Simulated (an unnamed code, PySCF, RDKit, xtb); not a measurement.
# Ga2H6O2: ranking a sample of isomers, part 2 of 2

Which of a sample of isomers of Ga2H6O2 is the most stable in the gas at 298.15 K, and what are its properties? The sample is small against all isomers, and the most stable one of this formula need not be in it. One structure proposed beforehand is put among the starts (marked given), to see whether the search confirms or beats it.

xtb, the unnamed code and PySCF; isolated molecules.

**12. c277d at CCSD(T)/def2-SVP**

Input file input.yaml:

```yaml
basis:
  gaussian: {orbitals: def2-SVP}
crystal:
  periodic: [false, false, false]
  atoms:
    - {symbol: Ga, position_ang: [0.870270, -0.930384, 0.351653]}
    - {symbol: Ga, position_ang: [-1.163916, -2.611845, -0.489482]}
    - {symbol: O, position_ang: [0.572081, 0.826422, 0.291569]}
    - {symbol: O, position_ang: [0.375755, -1.738922, -1.357758]}
    - {symbol: H, position_ang: [-0.187781, 1.093790, -0.234459]}
    - {symbol: H, position_ang: [2.146216, -1.532761, 0.994095]}
    - {symbol: H, position_ang: [1.023170, -2.276737, -1.825795]}
    - {symbol: H, position_ang: [-0.853845, -4.131322, -0.303684]}
    - {symbol: H, position_ang: [-2.469938, -1.905393, -0.963300]}
    - {symbol: H, position_ang: [-0.588911, -1.758062, 0.928574]}
total_charge: 0
correlation: {method: ccsd_t, frozen_orbitals: {Ga: 9, H: 0, O: 1}}
```

Run with:

```bash
$ dft run input.yaml --threads 2 --pin off --max-ram 5220MiB --events-out events.jsonl --progress --plain --runs-dir runs
```

The program printed, shortened:

```text
Warning: RAYON_NUM_THREADS=2 ignored (pool sized by the plan → 2); use --threads N
Functional definition: HF
  name "HF"
[...]
1212 factors; integrals over basis functions are off by at most 1.2e-3 eV
[...]
mean field -108822.72441195 eV, -3999.1613594474 hartree, gradient 1.0e-6 eV, S^2 0.000000; 0 other end points of the search recorded, 0 dependent functions left out
20 core orbitals not correlated: weight in the atoms' cores, before any rotation towards them, 1.000 or more for the frozen orbitals, at most 0.000 for the correlated occupied ones
reference -108822.72441195 eV, -3999.1613594474 hartree; 22, 22 occupied and 80, 80 virtual orbitals, 1212 factors
second order -22.62655337 eV of doubles, -0.00000000 eV of singles
cycle   1  -21.99326516 eV  change    6.3e-1 eV  update   1.3e-1
[...]
cycle   9  -22.90637180 eV  change   -1.1e-5 eV  update   3.0e-5
perturbative correction -0.62234049 eV, -0.0228705911 hartree
Total energy: -108846.25312424 eV, -4000.0260236756 hartree
```

Run time: 23 s. Hardware: 2 threads of Arm Neoverse V1, shared host; peak memory 0.67 GiB.

**13. The ranking**

Energies in kcal/mol from c771a; G adds the thermal terms to the CCSD(T)/def2-SVP + MP2/def2-TZVPP - MP2/def2-SVP energy. The columns left of the relaxed level are at the tight-binding geometries.

| label | SMILES | spin | GFN2-xTB | HF/STO-3G | r2SCAN-D4/def2-SVP | PBE0-D4/def2-SVP | HF/def2-SVP | MP2/def2-SVP | CCSD(T)/def2-SVP + MP2/def2-TZVPP - MP2/def2-SVP | G | share at equilibrium | T1 |
| --- | --- | --- | --- | --- | --- | --- | --- | --- | --- | --- | --- | --- |
| c771a | [OH]1[GaH2][OH][GaH2]1 ‡ | singlet | 0.0 | 0.0 | 0.0 | 0.0 | 0.0 | 0.0 | 0.0 | 0.0 | 100.0 % | 0.012 |
| c277d | [OH][GaH]1[H][GaH2][OH]1 ‡ | singlet | 21.9 | 61.5 | 26.8 | 20.2 | 24.6 | 22.2 | 17.8 | 15.0 | < 0.1 % | 0.013 |
| c756b | [OH2+][GaH2-][O+]=[GaH2-] | singlet | 31.8 | 65.5 | 33.2 | 30.8 | 34.0 | 30.7 | 31.0 | 27.1 | < 0.1 % | 0.015 |

‡ marks the bonded skeleton alone, with all bonds drawn single: no Lewis structure was assigned that passes a check against the bond lengths.

Lowest found: c771a, `[OH]1[GaH2][OH][GaH2]1` ‡, a singlet. Bond lengths: Ga1–O3 1.963 Å, Ga2–O3 1.963 Å, Ga1–O4 1.963 Å, Ga2–O4 1.963 Å, O3–H5 0.963 Å, Ga1–H6 1.565 Å, Ga1–H7 1.565 Å, O4–H8 0.963 Å, Ga2–H9 1.565 Å, Ga2–H10 1.565 Å. Some angles: Ga1–O3–Ga2 98.9°, O3–Ga1–O4 81.1°, O3–Ga2–O4 81.1°, Ga1–O4–Ga2 98.9°, Ga1–O3–H5 117.1°, Ga2–O3–H5 117.1°, O3–Ga1–H6 110.9°, O3–Ga1–H7 107.6°, O4–Ga1–H6 107.6°, O4–Ga1–H7 110.9°.

```xyz
10

Ga   -1.1651    0.4549    0.8110
Ga    1.1650   -0.4549   -0.8111
O    -0.2140    0.9412   -0.8353
O     0.2142   -0.9411    0.8354
H     0.0859    1.8529   -0.9159
H    -2.5321   -0.2346    0.4846
H    -0.8621    1.5596    1.8780
H    -0.0855   -1.8528    0.9163
H     2.5322    0.2344   -0.4850
H     0.8616   -1.5596   -1.8780
```

‡ marks the bonded skeleton alone, with all bonds drawn single: no Lewis structure was assigned that passes a check against the bond lengths.

**14. Density, orbitals and dipole (PBE0/def2-TZVPD)**

Input file input.yaml:

```yaml
crystal:
  periodic: [false, false, false]
  atoms:
    - {symbol: Ga, position_ang: [-1.165117, 0.454867, 0.811029]}
    - {symbol: Ga, position_ang: [1.165046, -0.454908, -0.811108]}
    - {symbol: O, position_ang: [-0.214027, 0.941229, -0.835330]}
    - {symbol: O, position_ang: [0.214151, -0.941085, 0.835433]}
    - {symbol: H, position_ang: [0.085851, 1.852927, -0.915887]}
    - {symbol: H, position_ang: [-2.532141, -0.234576, 0.484597]}
    - {symbol: H, position_ang: [-0.862088, 1.559621, 1.877953]}
    - {symbol: H, position_ang: [-0.085526, -1.852822, 0.916288]}
    - {symbol: H, position_ang: [2.532228, 0.234367, -0.484997]}
    - {symbol: H, position_ang: [0.861633, -1.559619, -1.877970]}
basis:
  gaussian:
    orbitals: def2-TZVPD
magnetization:
  spin_polarized: false
  initial_magnetization: 0
hamiltonian:
  xc: pbe0
output: {forces: true, orbitals: {seedname: orbitals}}
```

Run with:

```bash
$ dft run input.yaml --threads 2 --pin off --max-ram 5220MiB --events-out events.jsonl --progress --plain --runs-dir runs
```

The program printed, shortened:

```text
Warning: RAYON_NUM_THREADS=2 ignored (pool sized by the plan → 2); use --threads N
[... 2 set-up lines as earlier in the session ...]
[...]
1522 factors; their error is unknown
[...]
mean field -108934.01409287 eV, -4003.2511797863 hartree, gradient 7.6e-5 eV, S^2 0.000000; 0 other end points of the search recorded, 0 dependent functions left out
[...]
reference -108934.01413981 eV, -4003.2511815114 hartree; 42, 42 occupied and 200, 200 virtual orbitals, 1522 factors
[...]
Atom 5 at    -2.532141    -0.234576     0.484597 Å, force     0.014559     0.013767    -0.001854 eV/Å
Atom 6 at    -0.862088     1.559621     1.877953 Å, force    -0.001707    -0.018780    -0.006980 eV/Å
Atom 7 at    -0.085526    -1.852822     0.916288 Å, force     0.045379     0.208255    -0.051578 eV/Å
Atom 8 at     2.532228     0.234367    -0.484997 Å, force    -0.014518    -0.013781     0.001943 eV/Å
Atom 9 at     0.861633    -1.559619    -1.877970 Å, force     0.001755     0.018748     0.007048 eV/Å
Dipole moment:     0.000072    -0.000021     0.000108 e Å
```

It took 14 s on 2 threads of Arm Neoverse V1, shared host; peak memory 0.9 GiB.

**15. Electronic excitations (TD-CAM-B3LYP/def2-SVPD)**

An in-house driver calls PySCF's response routines at TD-CAM-B3LYP/def2-SVPD; it has no typed input.

The program printed:

```text
coarse grid: 40024 points
cycle   1  E = -4003.2599332037  dE = -8.556e-01  |g| = 1.092e+00  |ddm| = 3.761e+00
cycle   2  E = -4003.0832389439  dE =  1.767e-01  |g| = 1.504e+00  |ddm| = 3.571e+00
cycle   3  E = -4003.4484105698  dE = -3.652e-01  |g| = 9.345e-02  |ddm| = 2.020e+00
cycle   4  E = -4003.4496715054  dE = -1.261e-03  |g| = 5.183e-02  |ddm| = 1.745e-01
cycle   5  E = -4003.4500035024  dE = -3.320e-04  |g| = 4.065e-03  |ddm| = 4.380e-02
cycle   6  E = -4003.4500086462  dE = -5.144e-06  |g| = 6.177e-04  |ddm| = 1.076e-02
final grid: 81232 points
cycle   7  E = -4003.4500547071  dE = -1.898e-07  |g| = 5.452e-04  |ddm| = 6.444e-03
cycle   8  E = -4003.4500546864  dE =  2.067e-08  |g| = 6.960e-04  |ddm| = 1.491e-03
cycle   9  E = -4003.4500547657  dE = -7.927e-08  |g| = 4.807e-05  |ddm| = 6.816e-04
cycle  10  E = -4003.4500547662  dE = -4.802e-10  |g| = 2.890e-05  |ddm| = 7.393e-05
converged SCF energy = -4003.4500547662

Static polarisability (au): isotropic 65.963, principal 57.077 68.386 72.427

Singlet excitations
state   eV       nm        f      main configurations
  1   6.3488    195.3   0.00000   H->L 0.90
  2   6.8132    182.0   0.00096   H-1->L 0.75, H->L+4 0.21
  3   7.0668    175.4   0.04778   H->L+1 0.82, H->L+3 0.10
  4   7.5500    164.2   0.00000   H-2->L 0.66, H-1->L+1 0.25
  5   7.6981    161.1   0.00000   H-1->L+1 0.56, H-2->L 0.28
  6   7.8954    157.0   0.00000   H->L+2 0.68, H-1->L+3 0.26
  7   7.8993    157.0   0.17260   H->L+3 0.61, H-1->L+2 0.26, H->L+1 0.08
  8   8.1876    151.4   0.00000   H-4->L 0.42, H-1->L+4 0.32, H->L+7 0.09

Triplet excitations (Tamm-Dancoff, eV): 6.0210 6.3827 6.7793
```

The roots found:

| excited state | energy (eV) | strength |
| --- | --- | --- |
| 1 | 6.349 | 0.0000 |
| 2 | 6.813 | 0.0010 |
| 3 | 7.067 | 0.0478 |
| 4 | 7.550 | 0.0000 |
| 5 | 7.698 | 0.0000 |
| 6 | 7.895 | 0.0000 |
| 7 | 7.899 | 0.1726 |
| 8 | 8.188 | 0.0000 |

**16. NMR shieldings (GIAO PBE0/pcSseg-1)**

An in-house driver calls PySCF's response routines at GIAO PBE0/pcSseg-1; it has no typed input.

The program printed:

```text
coarse grid: 40024 points
cycle   1  E = -4002.5017196083  dE = -8.863e-01  |g| = 1.603e+00  |ddm| = 2.993e+00
cycle   2  E = -4002.1016647983  dE =  4.001e-01  |g| = 2.208e+00  |ddm| = 1.863e+00
cycle   3  E = -4002.7495175075  dE = -6.479e-01  |g| = 2.803e-01  |ddm| = 1.380e+00
cycle   4  E = -4002.7625570909  dE = -1.304e-02  |g| = 9.594e-02  |ddm| = 2.187e-01
cycle   5  E = -4002.7635165717  dE = -9.595e-04  |g| = 8.107e-03  |ddm| = 5.440e-02
cycle   6  E = -4002.7635267791  dE = -1.021e-05  |g| = 1.116e-03  |ddm| = 6.728e-03
cycle   7  E = -4002.7635269964  dE = -2.173e-07  |g| = 1.804e-04  |ddm| = 1.174e-03
final grid: 81232 points
cycle   8  E = -4002.7636348292  dE = -7.319e-08  |g| = 2.157e-04  |ddm| = 1.161e-03
cycle   9  E = -4002.7636348269  dE =  2.243e-09  |g| = 2.897e-04  |ddm| = 3.339e-04
cycle  10  E = -4002.7636348371  dE = -1.023e-08  |g| = 3.252e-05  |ddm| = 1.476e-04
cycle  11  E = -4002.7636348373  dE = -1.846e-10  |g| = 1.109e-05  |ddm| = 4.075e-05
converged SCF energy = -4002.7636348373

GIAO shielding tensors (ppm)
atom      isotropic    diamagn.    paramagn.     s11        s22        s33       span
  0 Ga    1461.017    2637.881   -1176.864   1318.871   1370.628   1693.551    374.681
  1 Ga    1461.016    2637.881   -1176.865   1318.869   1370.628   1693.552    374.683
  2 O      291.291     394.436    -103.145    206.467    310.522    356.885    150.418
  3 O      291.298     394.436    -103.138    206.472    310.511    356.911    150.439
  4 H       30.031      31.664      -1.633     21.095     24.900     44.097     23.002
  5 H       26.294      28.007      -1.713     20.509     21.000     37.374     16.865
  6 H       26.294      28.007      -1.713     20.509     21.000     37.374     16.865
  7 H       30.032      31.664      -1.632     21.095     24.901     44.100     23.005
  8 H       26.294      28.007      -1.712     20.509     21.000     37.374     16.865
  9 H       26.294      28.007      -1.713     20.509     21.000     37.374     16.865
```

Isotropic shieldings (absolute, not shifts):

| atoms | shielding (ppm) |
| --- | --- |
| Ga1 | 1461.0 |
| Ga2 | 1461.0 |
| O3 | 291.3 |
| O4 | 291.3 |
| H5 | 30.03 |
| H6 | 26.29 |
| H7 | 26.29 |
| H8 | 30.03 |
| H9 | 26.29 |
| H10 | 26.29 |

**17. The cation at the same geometry (PBE0/def2-TZVPD)**

Changes to input.yaml since step 14:

```diff
@@ -14,9 +14,5 @@
 basis:
-  gaussian:
-    orbitals: def2-TZVPD
-magnetization:
-  spin_polarized: false
-  initial_magnetization: 0
-hamiltonian:
-  xc: pbe0
-output: {forces: true, orbitals: {seedname: orbitals}}
+  gaussian: {orbitals: def2-TZVPD}
+total_charge: 1
+magnetization: {spin_polarized: true, initial_magnetization: 1}
+hamiltonian: {xc: {name: PBE0}}
```

Run with:

```bash
$ dft run input.yaml --threads 2 --pin off --max-ram 5220MiB --events-out events.jsonl --progress --plain --runs-dir runs
```

The program printed, shortened:

```text
Warning: RAYON_NUM_THREADS=2 ignored (pool sized by the plan → 2); use --threads N
[... 2 set-up lines as earlier in the session ...]
[...]
1522 factors; their error is unknown
[...]
mean field -108924.16937537 eV, -4002.8893930910 hartree, gradient 4.6e-6 eV, S^2 0.759263; 7 other end points of the search recorded, 0 dependent functions left out
reference -108924.16941507 eV, -4002.8893945502 hartree; 42, 41 occupied and 200, 201 virtual orbitals, 1522 factors
Total energy: -108924.16941507 eV, -4002.8893945502 hartree
```

Run time: 59 s. Hardware: 2 threads of Arm Neoverse V1, shared host; peak memory 1.2 GiB.

Difference from the parent: 9.84 eV.

**18. The anion at the same geometry (PBE0/def2-TZVPD)**

Changes to input.yaml since step 17:

```diff
@@ -14,5 +14,11 @@
 basis:
-  gaussian: {orbitals: def2-TZVPD}
-total_charge: 1
-magnetization: {spin_polarized: true, initial_magnetization: 1}
-hamiltonian: {xc: {name: PBE0}}
+  gaussian:
+    orbitals: def2-TZVPD
+total_charge: -1
+magnetization:
+  spin_polarized: true
+  initial_magnetization: 1
+hamiltonian:
+  xc: pbe0
+scf:
+  lower_state_search: "off"
```

Run with:

```bash
$ dft run input.yaml --threads 2 --pin off --max-ram 5220MiB --events-out events.jsonl --progress --plain --runs-dir runs
```

The program printed, shortened:

```text
Warning: RAYON_NUM_THREADS=2 ignored (pool sized by the plan → 2); use --threads N
[... 2 set-up lines as earlier in the session ...]
[...]
1522 factors; their error is unknown
[...]
mean field -108933.56821189 eV, -4003.2347939624 hartree, gradient 4.3e-6 eV, S^2 0.751319; 0 other end points of the search recorded, 0 dependent functions left out
reference -108933.56825574 eV, -4003.2347955737 hartree; 43, 42 occupied and 199, 200 virtual orbitals, 1522 factors
Total energy: -108933.56825574 eV, -4003.2347955737 hartree
Checks for a lower state left out: stability, starts, cluster_reference, orbital_swaps, neighbouring_geometries, increment
```

Wall time 16 s (2 threads of Arm Neoverse V1, shared host); peak memory 1 GiB.

Parent less the species with the added electron: -0.45 eV. The extra electron isn't bound at this geometry, so the number measures the basis, not the molecule.

**19. The triplet at the same geometry (PBE0/def2-TZVPD)**

Input file input.yaml:

```yaml
crystal:
  periodic: [false, false, false]
  atoms:
    - symbol: Ga
      position_ang: [-1.165117, 0.454867, 0.811029]
    - symbol: Ga
      position_ang: [1.165046, -0.454908, -0.811108]
    - symbol: O
      position_ang: [-0.214027, 0.941229, -0.835330]
    - symbol: O
      position_ang: [0.214151, -0.941085, 0.835433]
    - symbol: H
      position_ang: [0.085851, 1.852927, -0.915887]
    - symbol: H
      position_ang: [-2.532141, -0.234576, 0.484597]
    - symbol: H
      position_ang: [-0.862088, 1.559621, 1.877953]
    - symbol: H
      position_ang: [-0.085526, -1.852822, 0.916288]
    - symbol: H
      position_ang: [2.532228, 0.234367, -0.484997]
    - symbol: H
      position_ang: [0.861633, -1.559619, -1.877970]
basis:
  gaussian:
    orbitals: def2-TZVPD
magnetization:
  spin_polarized: true
  initial_magnetization: 2
hamiltonian:
  xc: {name: PBE0}
```

Run with:

```bash
$ dft run input.yaml --threads 2 --pin off --max-ram 5220MiB --events-out events.jsonl --progress --plain --runs-dir runs
```

The program printed, shortened:

```text
Warning: RAYON_NUM_THREADS=2 ignored (pool sized by the plan → 2); use --threads N
[... 2 set-up lines as earlier in the session ...]
[...]
1522 factors; their error is unknown
[...]
mean field -108928.14408768 eV, -4003.0354610743 hartree, gradient 9.3e-6 eV, S^2 2.006306; 7 other end points of the search recorded, 0 dependent functions left out
reference -108928.14413489 eV, -4003.0354628092 hartree; 43, 41 occupied and 199, 201 virtual orbitals, 1522 factors
Total energy: -108928.14413489 eV, -4003.0354628092 hartree
```

Wall time 77 s (2 threads of Arm Neoverse V1, shared host); peak memory 1.7 GiB.

It lies 5.87 eV above the singlet.

**20. Summary of results**

What follows sums up all 2 parts.

```
                                           quantity                                                                               value
                             lowest structure found                                                   [OH]1[GaH2][OH][GaH2]1 ‡, singlet
                                      next finalist                      [OH][GaH]1[H][GaH2][OH]1 ‡, singlet, 15.0 kcal/mol higher in G
          share at equilibrium, among the finalists                                                                             100.0 %
                                             funnel  21 starts, 13 minima at GFN2-xTB, 8 screening runs, 1 rescued, 3 relaxed, 3 ranked
                    dipole moment (PBE0/def2-TZVPD)                                                                              0.00 D
                      HOMO energy (PBE0/def2-TZVPD)                                                                            -7.97 eV
                      LUMO energy (PBE0/def2-TZVPD)                                                                            -0.75 eV
                    HOMO–LUMO gap (PBE0/def2-TZVPD)                                                                             7.21 eV
         lowest excitation (TD-CAM-B3LYP/def2-SVPD)                                                                 6.35 eV (f = 0.000)
lowest triplet excitation, same level, Tamm-Dancoff                                                                             6.02 eV
                         vertical ionisation energy                                                                             9.84 eV
                         vertical electron affinity                                  -0.45 eV (unbound: the value depends on the basis)
                      vertical triplet less singlet                                                                            +5.87 eV
```

In words: `[OH]1[GaH2][OH][GaH2]1` ‡ comes out lowest. Among the finalists first place is clear (15.0 kcal/mol); structures outside the list aren't covered. GFN2-xTB, HF/STO-3G, r2SCAN-D4/def2-SVP, PBE0-D4/def2-SVP, HF/def2-SVP and MP2/def2-SVP already put its bonding pattern lowest among the structures in one piece. The structure proposed beforehand is the winner. The search is not exhaustive (a finite list of starts, one conformer a finalist), so a lower isomer can't be ruled out. Only 11 drawn patterns were tried, so whole families of isomers are missing, and the result ranks this sample alone.

‡ marks the bonded skeleton alone, with all bonds drawn single: no Lewis structure was assigned that passes a check against the bond lengths.
